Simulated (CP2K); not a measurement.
**AlGeNH4 (SMILES [NH]1[AlH][GeH2]1), run twice**

Aim: energy and gradient of AlGeNH4 at PM3.

Program for the calculation: CP2K 2026.2.

4 further runs of the same task are left out: 1 that didn't finish, 3 set aside as unsound or not needed.

### 1 The molecule

The species is AlGeNH4 (7 atoms), meant as a singlet with charge 0. SMILES: `[NH]1[AlH][GeH2]1`. Geometry: a GFN2-xTB relaxation, a rough one for these elements and not checked as a minimum.

Bond lengths: N1–Al2 1.730 Å, Al2–Ge3 2.421 Å, N1–H4 1.011 Å, Al2–H5 1.548 Å, Ge3–H6 1.567 Å, Ge3–H7 1.567 Å. Angles: N1–Al2–Ge3 57.5°, N1–Al2–H5 158.9°, Ge3–Al2–H5 143.6°, Al2–N1–H4 151.7°, Al2–Ge3–H6 127.6°, Al2–Ge3–H7 128.5°, H6–Ge3–H7 96.5°. A long bond or contact: N1–Ge3 2.087 Å.

### 2 The input as first written

File qs.inp:

```
&GLOBAL
  PROJECT_NAME qs
  RUNTYPE ENERGY_FORCE
  PRINT_LEVEL MEDIUM
&END

&FORCE_EVAL
  METHOD QS
  &DFT
    CHARGE 0
    MULTIPLICITY 1
    &QS
      METHOD PM3
      EPS_DEFAULT 1.0E-10
      &SE
        &COULOMB
          CUTOFF [angstrom] 50
          RC_RANGE [angstrom] 0
        &END
        &EXCHANGE
          CUTOFF [angstrom] 50
          RC_RANGE [angstrom] 0
        &END
      &END
    &END
    &POISSON
      PERIODIC NONE
      POISSON_SOLVER ANALYTIC
    &END
    &SCF
      SCF_GUESS ATOMIC
      EPS_SCF 1.0E-07
      MAX_SCF 30
      &OT ON
        MINIMIZER CG
        PRECONDITIONER FULL_SINGLE_INVERSE
      &END
      &OUTER_SCF
        EPS_SCF 1.0E-07
        MAX_SCF 8
      &END
    &END
    &PRINT
      &MOMENTS
        PERIODIC F
        REFERENCE COM
        MAX_MOMENT 1
      &END
      &MO_CUBES
        NLUMO 5
        NHOMO -1
        WRITE_CUBE F
      &END
      &HIRSHFELD OFF
      &END
    &END
  &END
  &SUBSYS
    &CELL
      ABC [angstrom] 12.7 12.7 14.8
      PERIODIC NONE
    &END
    &COORD
      UNIT bohr
      N     -1.3636264    -1.1271460    -0.8368652
      Al     0.2607066     1.0637457    -2.6396828
      Ge     1.0474941     0.4909319     1.8315037
      H     -2.6648162    -2.5128255    -0.6436218
      H      1.0638591     2.6026631    -4.9951887
      H     -0.7058694     1.2673259     4.0880634
      H      2.3622710    -1.7847140     3.1957914
    &END
    &TOPOLOGY
      &CENTER_COORDINATES
      &END
    &END
  &END
  &PRINT
    &FORCES ON
    &END
  &END
&END
```

Run with:

```bash
$ OMP_NUM_THREADS=1 cp2k.psmp -i qs.inp -o qs.out
```

Log:

```text
Possible matches for unknown keyword

 RUNTYPE

   keyword RUN_TYPE in section %__ROOT__%GLOBAL score:  109
   enum RTP in section %__ROOT__%GLOBAL for keyword RUN_TYPE score:  106
   enum AUTO in section %__ROOT__%GLOBAL for keyword ELPA_KERNEL score:  105
   enum NONE in section %__ROOT__%GLOBAL for keyword RUN_TYPE score:  105
   enum PINT in section %__ROOT__%GLOBAL for keyword RUN_TYPE score:  105

 *******************************************************************************
 *   ___                                                                       *
 *  /   \                                                                      *
 * [ABORT]                                                                     *
 *  \___/           found an unknown keyword RUNTYPE in section GLOBAL         *
 *    |                                                                        *
 *  O/|                                                                        *
 * /| |                                                                        *
 * / \                                               input/input_parsing.F:253 *
 *******************************************************************************

 ===== Routine Calling Stack =====

            3 section_vals_parse
            2 section_vals_parse
            1 read_input

Program received signal SIGABRT: Process abort signal.

Backtrace for this error:
#0  0x41875661f957 in ???
#1  0x418776ed4cac in __pthread_kill_implementation
#2  0x418776e7bfb7 in raise
#3  0x418776e65d37 in abort
#4  0x418756cf2d83 in ???
#5  0x418756cf4297 in ???
#6  0x418756e642b7 in ???
#7  0x418756e638f7 in ???
#8  0x418756739807 in ???
#9  0x418756fa4e8b in ???
#10  0x418756fa9d0b in ???
#11  0x4187566c0db3 in ???
#12  0x4187566bef13 in ???
#13  0x418776e66573 in __libc_start_call_main
#14  0x418776e66657 in __libc_start_main_impl
#15  0x4187566bf06f in ???
#16  0xffffffffffffffff in ???
```

It took 0.46 s on 1 thread of Arm Neoverse N1, shared host; peak memory 0.13 GiB.

### 3 What went wrong

The program refused the input.

The log says `Possible matches for unknown keyword`. The fault: the input text is malformed or holds a word that the program doesn't know.

### 4 Try two

File mol.inp:

```
&FORCE_EVAL
  METHOD QUICKSTEP
  &DFT
    CHARGE 0
    MULTIPLICITY 1
    &QS
      METHOD PM3
      EPS_DEFAULT 1.0E-10
      &SE
        &COULOMB
          CUTOFF [angstrom] 50
          RC_RANGE [angstrom] 0
        &END COULOMB
        &EXCHANGE
          CUTOFF [angstrom] 50
          RC_RANGE [angstrom] 0
        &END EXCHANGE
      &END SE
    &END QS
    &POISSON
      PERIODIC NONE
      POISSON_SOLVER ANALYTIC
    &END POISSON
    &SCF
      SCF_GUESS ATOMIC
      EPS_SCF 1.0E-07
      MAX_SCF 30
      &OT ON
        MINIMIZER CG
        PRECONDITIONER FULL_SINGLE_INVERSE
      &END OT
      &OUTER_SCF
        EPS_SCF 1.0E-07
        MAX_SCF 8
      &END OUTER_SCF
    &END SCF
    &PRINT
      &MOMENTS
        PERIODIC F
        REFERENCE COM
        MAX_MOMENT 1
      &END MOMENTS
      &MO_CUBES
        NLUMO 5
        NHOMO -1
        WRITE_CUBE F
      &END MO_CUBES
      &HIRSHFELD OFF
      &END HIRSHFELD
    &END PRINT
  &END DFT
  &SUBSYS
    &CELL
      ABC [angstrom] 12.7 12.7 14.8
      PERIODIC NONE
    &END CELL
    &COORD
      UNIT bohr
      N     -1.3636264    -1.1271460    -0.8368652
      Al     0.2607066     1.0637457    -2.6396828
      Ge     1.0474941     0.4909319     1.8315037
      H     -2.6648162    -2.5128255    -0.6436218
      H      1.0638591     2.6026631    -4.9951887
      H     -0.7058694     1.2673259     4.0880634
      H      2.3622710    -1.7847140     3.1957914
    &END COORD
    &TOPOLOGY
      &CENTER_COORDINATES
      &END CENTER_COORDINATES
    &END TOPOLOGY
  &END SUBSYS
  &PRINT
    &FORCES ON
    &END FORCES
  &END PRINT
&END FORCE_EVAL

&GLOBAL
  PROJECT mol
  RUN_TYPE ENERGY_FORCE
  PRINT_LEVEL MEDIUM
&END GLOBAL
```

Run with:

```bash
$ OMP_NUM_THREADS=1 cp2k.psmp -i mol.inp -o mol.out
```

Log:

```text
CP2K| version string:                                       CP2K version 2026.2
[...]
 GLOBAL| Method name                                                        CP2K
[...]
 GLOBAL| Run type                                                   ENERGY_FORCE
[...]
                             - Atoms:                                          7
[...]
                             - Spherical basis functions:                     16
[...]
 Number of electrons:                                                         16
[...]
     1 OT CG       0.80E-01    0.0     0.35941771       -10.6681836037 -1.07E+01
[...]
    18 OT CG       0.35E+00    0.0     0.00000008       -13.2029607232 -4.19E-13
  *** SCF run converged in    18 steps ***
  Core-core repulsion energy [eV]:                            520.76833069830889
  Core Hamiltonian energy [eV]:                              -538.14202402065371
  Two-electron integral energy [eV]:                         -683.79427791822945
  Electronic energy [eV]:                                    -880.03916297976843
  Total energy [eV]:                                         -359.27083228145960
  Atomic reference energy [eV]:                               362.05309140591532
  Heat of formation [kcal/mol]:                                64.16042470366723
[...]
 SE_DIPOLE| Moment [Debye]          1.55481668       1.69958070      -0.35340295
 SE_DIPOLE| Derivative [a.u.]       0.00000000       0.00000000       0.00000000
 *** WARNING in qs_scf_post_se.F:140 :: Printing of MO cube files not ***
 *** implemented for Semi-Empirical method.                           ***
 ENERGY| Total FORCE_EVAL ( QS ) energy [hartree]            -13.202960723179086
 FORCES| Atomic forces [hartree/bohr]
 FORCES|   Atom     x               y               z               |f|
 FORCES|      1  2.45831596E-02  2.27562248E-02  5.03553407E-03   3.38752728E-02
 FORCES|      2 -1.37857830E-02 -1.60378586E-02  6.88819192E-03   2.22420302E-02
 FORCES|      3 -5.13349231E-02 -5.20919099E-02  2.96485528E-03   7.31958453E-02
 FORCES|      4  2.31974988E-02  2.20117557E-02  5.57358624E-03   3.24608410E-02
 FORCES|      5  4.57821490E-04  1.91524096E-04  8.33093973E-04   9.69704885E-04
 FORCES|      6  1.44875551E-02  5.57053804E-03 -1.22860723E-02   1.97956490E-02
 FORCES|      7  2.39467107E-03  1.75997259E-02 -9.00918914E-03   1.99160812E-02
 FORCES| Sum     1.38777878E-16 -8.32667268E-17 -2.08166817E-17
 FORCES| Total atomic force                                       1.63174696E-16
[...]
```

Wall time 0.99 s (1 thread of Arm Neoverse N1, shared host); peak memory 0.14 GiB.

### 5 Outcome

At PM3:

| quantity | value |
| --- | --- |
| total energy | -13.20296 Eh |
| dipole moment | 2.33 D |
| heat of formation at this unrelaxed shape | 64.2 kcal/mol |
| largest force on an atom | 3.764 eV/Å |

What this shows: The largest force is 3.76 eV/Å: the shape isn't a stationary point for this species at this level.
